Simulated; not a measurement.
# Y2Be2N: a trial structure relaxed, part 3 of 3

The task: take a trial cell of Y2Be2N to zero force and stress.

DFT PBE, scalar-relativistic, plane waves, PAW. The steps go on from the part before.

### Step 6. Final relaxation

The end of the coarse run is made exact in the group found at a tolerance of 0.06 Å and reduced to its primitive cell.

Contents of input.yaml:

```yaml
crystal:
  lattice:
    - [4.7671018399, 0.0, 0.0]
    - [-2.3835509199, 4.1284312958, 0.0]
    - [0.0, 0.0, 4.8964157867]
  atoms:
    - { symbol: "Y", position: [0.3333333333, 0.6666666667, 0.0] }
    - { symbol: "Y", position: [0.6666666667, 0.3333333333, 0.0] }
    - { symbol: Be, position: [0.0, 0.0, 0.6925066274] }
    - { symbol: Be, position: [0.0, 0.0, 0.3074933726] }
    - { symbol: "N", position: [0.0, 0.0, 0.0] }
basis:
  ecutwfc: 420
kpoints:
  mp_grid: { grid: [12, 12, 8] }
hamiltonian:
  xc: pbe
scf:
  occupations: { method: gaussian, width: 0.1 }
output:
  forces: true
  stress: true
  eigenvalues: true
relax:
  adjacent_minimum: "off"
  f_tol: 0.01
  max_steps: 80
  cell: { stress_tol: 0.05 }
```

The run is started by

```console
dft run input.yaml --threads 1 --pin off --max-ram 2560MiB --backend cpu --events-out ev --progress --plain --runs-dir out
```

The program printed:

```text
Warning: RAYON_NUM_THREADS=1 ignored (pool sized by the plan → 1); use --threads N
Engine: dft, x86_64-unknown-linux-gnu
Pseudopotentials: kind: paw
Pseudopotential: Y, paw, valence charge 11, recommended cutoff 420 eV (normal), Y.paw
Pseudopotential: Be, paw, valence charge 2, recommended cutoff 420 eV (normal), Be.paw
Pseudopotential: N, paw, valence charge 5, recommended cutoff 420 eV (normal), N.paw
Functional definition: PBE
  parameter kappa = 0.804
  parameter beta = 0.06672455060314922
  exchange = pbe_x(kappa = kappa, mu = beta*pi^2/3)
  correlation = pbe_c(beta = beta)
Crystal: 5 atoms, lattice volume = 96.365 Å³
Basis set: ecut = 420 eV, 1859 PW (Γ), exchange–correlation on 64×64×72 points (8 copies of the dense FFT grid, shifted against one another)
Bands: 21, of which v1, the nominal top of the filled ones, is band 16 counted from 1 (15 counted from 0)
Symmetry: 24 space group operations
Space group: P6/mmm (ITA 191), of the structure as read, at distance tolerance 4.6e-5 Å
k-points: 95 of 1152
Non-local potential: Y, projectors of the file, l = 0: 3, l = 1: 2, l = 2: 2, l = 3: 1
Non-local potential: Be, projectors of the file, l = 0: 2, l = 1: 2, l = 2: 1
Non-local potential: N, projectors of the file, l = 0: 2, l = 1: 2, l = 2: 1
PAW form: soft (Blöchl's): semilocal exchange-correlation on the pseudo side does not see the compensation charge
PAW one-centre angular grid: Y, 590 points (default); XC on 64 Gauss nodes
PAW one-centre angular grid: Be, 110 points (default); XC on 64 Gauss nodes
PAW one-centre angular grid: N, 110 points (default); XC on 64 Gauss nodes
Initial density: superposition of atomic densities (neutral atoms: chi_scale 0, normalization atom), corrected by the library's trained network
Initial wavefunctions: pseudopotential atomic-orbital guess
Functional: x = pbe(κ = 0.804, μ = 0.2195149727645171), c = pbe(β = 0.06672455060314922)
SCF iter   1: F=—  HF=-8264.403411 eV  |F-HF|=—  |Δ(HF+E_count)|=         —  Δρ=6.94e-3  dr2=1.40e-1  ethr=1.77e-3  ⟨swp⟩=5.7  Hψ=9593  notcnv=0
preconditioner: auto → Kerker (q_TF=auto, 2.258 Å⁻¹)  [metal: Δε(μ)=0.025 eV  Ē_g=4.661 eV  σ=0.100 eV  W_gap=0.14  n_scr=20 (ndim 8)  ℏωp=13.6 eV  f_vac=0.000  D(μ)=2.26/eV (n_scr^D=20)]
SCF iter   2: F=—  HF=-8264.385779 eV  |F-HF|=—  |Δ(HF+E_count)|=   1.76e-2  Δρ=4.18e-3  dr2=6.08e-2  ethr=4.51e-4  ⟨swp⟩=1.0  Hψ=2759  notcnv=0  defer=2
SCF iter   3: F=—  HF=-8264.376075 eV  |F-HF|=—  |Δ(HF+E_count)|=   9.70e-3  Δρ=2.46e-3  dr2=1.18e-2  ethr=1.96e-4  ⟨swp⟩=2.1  Hψ=2297  notcnv=0  defer=2
SCF iter   4: F=—  HF=-8264.374095 eV  |F-HF|=—  |Δ(HF+E_count)|=   1.98e-3  Δρ=9.24e-4  dr2=1.85e-3  ethr=3.80e-5  ⟨swp⟩=2.0  Hψ=2293  notcnv=0  defer=2
SCF iter   5: F=—  HF=-8264.373769 eV  |F-HF|=—  |Δ(HF+E_count)|=   3.26e-4  Δρ=2.85e-4  dr2=1.69e-4  ethr=5.98e-6  ⟨swp⟩=2.0  Hψ=2494  notcnv=0  defer=2
SCF iter   6: F=—  HF=-8264.373750 eV  |F-HF|=—  |Δ(HF+E_count)|=   1.98e-5  Δρ=9.54e-5  dr2=1.29e-5  ethr=5.45e-7  ⟨swp⟩=2.1  Hψ=2312  notcnv=0  defer=2
SCF iter   7: F=—  HF=-8264.373713 eV  |F-HF|=—  |Δ(HF+E_count)|=   3.63e-5  Δρ=2.01e-5  dr2=7.77e-7  ethr=4.16e-8  ⟨swp⟩=2.2  Hψ=2361  notcnv=0  defer=60
SCF iter   8: F=-8264.373713 eV  HF=-8264.373713 eV  |F-HF|=4.57e-9  |Δ(HF+E_count)|=   1.65e-7  Δρ=3.95e-6  dr2=2.46e-8  ethr=3.23e-10  ⟨swp⟩=6.0  Hψ=8248  notcnv=0
SCF 1 converged in 8 iterations: F = -8264.373713 eV  dr2 = 2.46e-8
relax step   1: F+E_penalty+E_count = -8264.37371336 eV  Δ(F+E_penalty+E_count) = +0.000e0 eV  max|allowed force component| = 2.133e-3 eV/Å  Δτ_max = 0.0000 Å  P = +0.139 GPa  Ω = 96.365 Å³  (8 SCF iters, dr2 threshold 1.00e-7 eV, accepted)
Crystal: 5 atoms, lattice volume = 96.965 Å³
Initial density: handed on by an earlier stage of this run
Initial wavefunctions: those handed on with the density
iter 1 solved again at ethr=1.33e-6 eV; its pass at ethr=3.10e-3 eV (dr2=4.13e-4 eV) is discarded
SCF iter   1: F=—  HF=-8264.373979 eV  |F-HF|=—  |Δ(HF+E_count)|=         —  Δρ=4.56e-4  dr2=4.72e-4  ethr=1.33e-6  ⟨swp⟩=2.2  Hψ=11088  notcnv=0
preconditioner: auto → Kerker (q_TF=auto, 2.256 Å⁻¹)  [metal: Δε(μ)=0.008 eV  Ē_g=4.635 eV  σ=0.100 eV  W_gap=0.05  n_scr=20 (ndim 8)  ℏωp=13.6 eV  f_vac=0.000  D(μ)=2.69/eV (n_scr^D=20)]
SCF iter   2: F=—  HF=-8264.373911 eV  |F-HF|=—  |Δ(HF+E_count)|=   6.77e-5  Δρ=2.59e-4  dr2=1.63e-4  ethr=1.33e-6  ⟨swp⟩=1.2  Hψ=2020  notcnv=0
SCF iter   3: F=—  HF=-8264.373829 eV  |F-HF|=—  |Δ(HF+E_count)|=   8.26e-5  Δρ=8.79e-5  dr2=2.26e-5  ethr=5.25e-7  ⟨swp⟩=1.8  Hψ=2135  notcnv=0
SCF iter   4: F=—  HF=-8264.373824 eV  |F-HF|=—  |Δ(HF+E_count)|=   4.69e-6  Δρ=6.98e-5  dr2=6.12e-6  ethr=7.29e-8  ⟨swp⟩=2.0  Hψ=2593  notcnv=0
SCF iter   5: F=—  HF=-8264.373822 eV  |F-HF|=—  |Δ(HF+E_count)|=   1.44e-6  Δρ=1.85e-5  dr2=4.18e-7  ethr=1.97e-8  ⟨swp⟩=2.0  Hψ=2644  notcnv=0
SCF iter   6: F=-8264.373822 eV  HF=-8264.373822 eV  |F-HF|=7.79e-9  |Δ(HF+E_count)|=   6.51e-8  Δρ=4.00e-6  dr2=1.45e-8  ethr=7.51e-10  ⟨swp⟩=4.5  Hψ=6913  notcnv=0
SCF 2 converged in 6 iterations: F = -8264.373822 eV  dr2 = 1.45e-8
relax step   2: F+E_penalty+E_count = -8264.37382248 eV  Δ(F+E_penalty+E_count) = -1.091e-4 eV  max|allowed force component| = 2.536e-2 eV/Å  Δτ_max = 0.0003 Å  P = -0.111 GPa  Ω = 96.965 Å³  energy of the carried Pulay correction = -3.665e-4 eV  (6 SCF iters, dr2 threshold 2.33e-7 eV, accepted)
Crystal: 5 atoms, lattice volume = 96.800 Å³
iter 1 solved again at ethr=1.05e-7 eV; its pass at ethr=3.10e-3 eV (dr2=3.24e-5 eV) is discarded
SCF iter   1: F=—  HF=-8264.374038 eV  |F-HF|=—  |Δ(HF+E_count)|=         —  Δρ=1.46e-4  dr2=3.22e-5  ethr=1.05e-7  ⟨swp⟩=2.0  Hψ=11041  notcnv=0
preconditioner: auto → Kerker (q_TF=auto, 2.257 Å⁻¹)  [metal: Δε(μ)=0.005 eV  Ē_g=4.641 eV  σ=0.100 eV  W_gap=0.03  n_scr=20 (ndim 8)  ℏωp=13.6 eV  f_vac=0.000  D(μ)=2.70/eV (n_scr^D=20)]
SCF iter   2: F=—  HF=-8264.373990 eV  |F-HF|=—  |Δ(HF+E_count)|=   4.78e-5  Δρ=6.17e-5  dr2=7.23e-6  ethr=1.04e-7  ⟨swp⟩=2.0  Hψ=2402  notcnv=0
SCF iter   3: F=—  HF=-8264.373989 eV  |F-HF|=—  |Δ(HF+E_count)|=   1.26e-6  Δρ=3.18e-5  dr2=2.95e-6  ethr=2.33e-8  ⟨swp⟩=1.0  Hψ=1995  notcnv=0
SCF iter   4: F=—  HF=-8264.373988 eV  |F-HF|=—  |Δ(HF+E_count)|=   8.20e-7  Δρ=1.01e-5  dr2=2.07e-7  ethr=9.50e-9  ⟨swp⟩=2.1  Hψ=2341  notcnv=0
SCF iter   5: F=-8264.373988 eV  HF=-8264.373988 eV  |F-HF|=5.75e-9  |Δ(HF+E_count)|=   4.42e-8  Δρ=3.87e-6  dr2=1.35e-8  ethr=1.80e-10  ⟨swp⟩=4.1  Hψ=6450  notcnv=0
SCF 3 converged in 5 iterations: F = -8264.373988 eV  dr2 = 1.35e-8
relax step   3: F+E_penalty+E_count = -8264.37398789 eV  Δ(F+E_penalty+E_count) = -1.654e-4 eV  max|allowed force component| = 4.810e-3 eV/Å  Δτ_max = 0.0002 Å  P = -0.020 GPa  Ω = 96.800 Å³  energy of the carried Pulay correction = -2.671e-4 eV  (5 SCF iters, dr2 threshold 5.60e-8 eV, accepted)
Crystal: 5 atoms, lattice volume = 96.776 Å³
iter 1 solved again at ethr=9.21e-9 eV; its pass at ethr=3.10e-3 eV (dr2=2.86e-6 eV) is discarded
SCF iter   1: F=—  HF=-8264.374048 eV  |F-HF|=—  |Δ(HF+E_count)|=         —  Δρ=4.77e-5  dr2=3.01e-6  ethr=9.21e-9  ⟨swp⟩=2.0  Hψ=11033  notcnv=0
preconditioner: auto → Kerker (q_TF=auto, 2.257 Å⁻¹)  [metal: Δε(μ)=0.005 eV  Ē_g=4.642 eV  σ=0.100 eV  W_gap=0.03  n_scr=20 (ndim 8)  ℏωp=13.6 eV  f_vac=0.000  D(μ)=2.69/eV (n_scr^D=20)]
SCF iter   2: F=—  HF=-8264.374005 eV  |F-HF|=—  |Δ(HF+E_count)|=   4.28e-5  Δρ=1.62e-5  dr2=1.96e-7  ethr=9.21e-9  ⟨swp⟩=2.0  Hψ=2556  notcnv=0
SCF iter   3: F=—  HF=-8264.374005 eV  |F-HF|=—  |Δ(HF+E_count)|=   5.07e-8  Δρ=7.84e-6  dr2=6.81e-8  ethr=6.33e-10  ⟨swp⟩=2.1  Hψ=2242  notcnv=0
SCF iter   4: F=—  HF=-8264.374005 eV  |F-HF|=—  |Δ(HF+E_count)|=   2.06e-8  Δρ=1.58e-6  dr2=6.73e-9  ethr=2.20e-10  ⟨swp⟩=2.0  Hψ=2640  notcnv=0
SCF iter   5: F=-8264.374005 eV  HF=-8264.374005 eV  |F-HF|=3.15e-10  |Δ(HF+E_count)|=   1.26e-9  Δρ=6.74e-7  dr2=6.05e-10  ethr=2.09e-11  ⟨swp⟩=4.0  Hψ=5925  notcnv=0
SCF 4 converged in 5 iterations: F = -8264.374005 eV  dr2 = 6.05e-10
relax step   4: F+E_penalty+E_count = -8264.37400530 eV  Δ(F+E_penalty+E_count) = -1.742e-5 eV  max|allowed force component| = 4.533e-4 eV/Å  Δτ_max = 0.0000 Å  P = -0.001 GPa  Ω = 96.776 Å³  energy of the carried Pulay correction = -2.529e-4 eV  (5 SCF iters, dr2 threshold 6.47e-9 eV, accepted)
Initial wavefunctions: pseudopotential atomic-orbital guess (no wavefunctions were taken with the density)
iter 1 solved again at ethr=2.80e-6 eV; its pass at ethr=3.10e-3 eV (dr2=8.68e-4 eV) is discarded
SCF iter   1: F=—  HF=-8264.374311 eV  |F-HF|=—  |Δ(HF+E_count)|=         —  Δρ=1.27e-5  dr2=3.05e-8  ethr=2.80e-6  ⟨swp⟩=2.6  Hψ=14253  notcnv=0
eigensolver tolerance schedule: the retry pair's looser diagonalisation over-reported the residual by 28470.02 of it (diagonalisation noise at an unbounded share of the residual, at the tolerance the schedule requests for it); recorded, not acted on — ethr = c·dr2/N_el stays at c = 1.0e-1
preconditioner: auto → Kerker (q_TF=auto, 2.257 Å⁻¹)  [metal: Δε(μ)=0.005 eV  Ē_g=4.641 eV  σ=0.100 eV  W_gap=0.03  n_scr=20 (ndim 8)  ℏωp=13.6 eV  f_vac=0.000  D(μ)=2.69/eV (n_scr^D=20)]
SCF iter   2: F=—  HF=-8264.374270 eV  |F-HF|=—  |Δ(HF+E_count)|=   4.16e-5  Δρ=6.81e-6  dr2=6.62e-9  ethr=9.83e-11  ⟨swp⟩=3.4  Hψ=4465  notcnv=0
SCF iter   3: F=—  HF=-8264.374270 eV  |F-HF|=—  |Δ(HF+E_count)|=   3.79e-8  Δρ=3.06e-6  dr2=1.67e-9  ethr=2.14e-11  ⟨swp⟩=2.0  Hψ=2375  notcnv=0
SCF iter   4: F=—  HF=-8264.374270 eV  |F-HF|=—  |Δ(HF+E_count)|=   8.81e-9  Δρ=2.78e-7  dr2=9.06e-11  ethr=5.40e-12  ⟨swp⟩=2.0  Hψ=2581  notcnv=0
SCF iter   5: F=-8264.374270 eV  HF=-8264.374270 eV  |F-HF|=7.28e-12  |Δ(HF+E_count)|=    0.00e0  Δρ=1.40e-7  dr2=3.46e-11  ethr=1.00e-12  ⟨swp⟩=4.1  Hψ=5846  notcnv=0
SCF 5 converged in 5 iterations: F = -8264.374270 eV  dr2 = 3.46e-11
relax step   5: F+E_penalty+E_count = -8264.37426957 eV  Δ(F+E_penalty+E_count) = -2.643e-4 eV  max|allowed force component| = 4.722e-4 eV/Å  Δτ_max = 0.0000 Å  P = +0.003 GPa  Ω = 96.776 Å³  stress off target by 7.01e-3 GPa  SCF on the basis re-selected at this cell (its energy is not comparable with the rows above)  (5 SCF iters)
basis re-selected at this cell: Δ(F+E_penalty+E_count) = -2.643e-4 eV, ΔP = +0.004 GPa vs the last step (what re-selecting the basis moved, of the pressure what is left beyond the Pulay correction that the steps carried, after the strain that the cell walked since its last selection, with what the two solves' SCF thresholds leave and, on support functions, any second-order correction that the steps lacked; it is no measure of the basis error at this ecutwfc). This SCF's stress stands 7.01e-3 GPa from its target on what of the cell is left free (relax.cell.stress_tol is 5.00e-2 GPa) and its largest allowed force component is 4.72e-4 eV/Å (relax.f_tol is 1.00e-2 eV/Å): within both
SCF converged after 5 iterations
Free energy (F): -8264.374270 eV
Harris-Foulkes:  -8264.374270 eV  (|F-HF|=7.28e-12)
Internal energy: -8264.360797 eV  (E = F + TS)
E sigma→0 (E₀):  -8264.367533 eV
Entropy (-TS):   -0.013473 eV (-2.695 meV/atom)
Fermi energy:    7.979825 eV
--- Per-component energies (eV) ---
  E_band       = -278.197789
  E_kinetic    = 787.786786
  E_local      = -1985.237974  (includes V_loc(G=0)·N_el)
  E_nonlocal   = 157.997887
  E_hartree    = 702.835328
  E_xc         = -445.505247
  E_vxc        = -515.289245  (∫ρ·V_xc dr)
  E_paw        = -5897.944771  (= ΣΔE_a)
  E_vpaw       = -129.125878  (= ΣTr[D̂ρ^β])
  E_aug_tail   = 0.000100  (compensation charges beyond the density's cutoff)
  E_ewald      = -1584.292907
  E_smearing   = -0.013473  (= −TS)
  E_closure    = 0.000000  (closes the sum)
  Σ components = -8264.374270   (vs F -8264.374270, Δ=0.00e0)
--- Forces (eV/Å), atoms counted from 1 ---
  atom   1  Y     -0.00000000     0.00000000     0.00000000
  atom   2  Y      0.00000000    -0.00000000     0.00000000
  atom   3  Be    -0.00000000     0.00000000    -0.00047221
  atom   4  Be     0.00000000     0.00000000     0.00047221
  atom   5  N      0.00000000     0.00000000     0.00000000
  max |Σ_I F_I| component: 4.63e-18 eV/Å
--- Stress (GPa, compression-positive) ---
        0.007006      -0.000000       0.000000
        0.000000       0.007006       0.000000
        0.000000       0.000000      -0.004894
  P = ⅓ Tr σ = 0.0030 GPa (0.030 kbar)
--- Band table (eV; the first three rows and the last of 95) ---
  k-point 0: bands = ["-35.3979", "-34.8151", "-16.1506", "-16.1506", "-15.2694", "-14.7396", "-14.5495", "-14.5495", "-7.8576", "1.8182", "2.8038", "2.8038", "3.6798", "8.3563", "8.3563", "8.3614", "9.6413", "9.8700", "9.8700", "10.0675", "10.0675"]
  k-point 1: bands = ["-35.3979", "-34.8151", "-16.1504", "-16.1504", "-15.2712", "-14.7404", "-14.5494", "-14.5494", "-7.8563", "1.7744", "2.8219", "2.8219", "3.8277", "8.2825", "8.2825", "8.3190", "9.4815", "9.5975", "9.5975", "9.8928", "9.8928"]
  k-point 2: bands = ["-35.3978", "-34.8150", "-16.1501", "-16.1501", "-15.2756", "-14.7425", "-14.5492", "-14.5492", "-7.8532", "1.6835", "2.8672", "2.8672", "4.2058", "8.0919", "8.1224", "8.1224", "8.9602", "8.9602", "9.2342", "9.9362", "9.9362"]
  k-point 94: bands = ["-35.1139", "-35.1139", "-16.4388", "-15.3575", "-15.3575", "-15.0170", "-15.0170", "-14.2338", "-7.6422", "1.4305", "3.2300", "3.2300", "5.3816", "6.5488", "6.5488", "7.3642", "8.1496", "8.1496", "8.8473", "10.3701", "10.3701"]
--- Relaxed structure (4 steps of the walk, 4 accepted, 1 SCFs on fresh bases) ---
  F+E_penalty+E_count = -8264.37426957 eV   max|allowed force component| = 4.722e-4 eV/Å   (the final SCF, on the basis selected at the relaxed cell)
  cell:  # Å, volume = 96.7758 Å³
    - [4.779672303390627, -2.894363748631883e-11, 0.0]
    - [-2.3898361516702478, 4.139317636515638, 0.0]
    - [0.0, 0.0, 4.891476743692615]
  atoms:
    - { symbol: Y, position: [0.3333333333333333, 0.6666666666666667, 0.0] }
    - { symbol: Y, position: [0.6666666666666669, 0.3333333333333333, 0.0] }
    - { symbol: Be, position: [3.195601802926133e-35, 3.984722145175682e-36, 0.6924998475049805] }
    - { symbol: Be, position: [2.637236243764655e-35, 5.442547320119162e-36, 0.30750015249501944] }
    - { symbol: N, position: [4.238164634774308e-35, 8.844139395190327e-36, 0.0] }
```

Wall time 25 s (1 thread of Intel Xeon 6975P-C (Granite Rapids), shared host); peak memory 0.54 GiB.

Relaxation path:

| step | E - E(step 1) (eV/cell) | largest force component (eV/Å) | pressure (GPa) | volume (Å³) |
| --- | --- | --- | --- | --- |
| 1 | 0.0000 | 0.0021 | 0.14 | 96.36 |
| 2 | -0.0001 | 0.0254 | -0.11 | 96.96 |
| 3 | -0.0003 | 0.0048 | -0.02 | 96.80 |
| 4 | -0.0003 | 0.0005 | 0.00 | 96.78 |
| 5 | -0.0006 | 0.0005 | 0.00 | 96.78 |

Step 1 is the start. Step 5 repeats the geometry before it on a plane-wave basis chosen anew for that cell, so its energy need not be comparable with the rows above.

|  | before | after | change |
| --- | --- | --- | --- |
| a (Å) | 4.767 | 4.780 | +0.3 % |
| b (Å) | 4.767 | 4.780 | +0.3 % |
| c (Å) | 4.896 | 4.891 | -0.1 % |
| volume (Å³/atom) | 19.27 | 19.36 | +0.4 % |
| shortest distance (Å) | 1.506 | 1.504 | -0.1 % |
| space group (0.01 Å) | P6/mmm | P6/mmm | same |

Forces and stress were held to the start's 24 operations: a distortion of lower symmetry was not tested.

### Step 7. Summary of results

What follows sums up all 3 parts. Changes of volume or cell count from the first structure of part 1.

| quantity | value |
| --- | --- |
| symmetry at the end (tolerance 0.05 Å) | space group P6/mmm (No. 191) |
| conventional cell | a = 4.780 Å, b = 4.780 Å, c = 4.891 Å, α = 90.00°, β = 90.00°, γ = 120.00° |
| volume | 19.36 Å³/atom |
| energy over the elements (uncorrected; H, N, O, F and Cl as molecules) | +0.50 eV/atom |
| gap on the mesh | none (metal) |

In words: The space group P6/mmm (No. 191) is kept, and the volume per atom grows by 10.4 % from the first guess. The formation energy is positive, so the separate elements lie lower. No finished test with a distortion of lower symmetry is shown, so the end may be a saddle point. A spin-polarised run here lost its starting moments, which speaks against magnetism, though one start doesn't rule it out. Other magnetic orders were not searched.
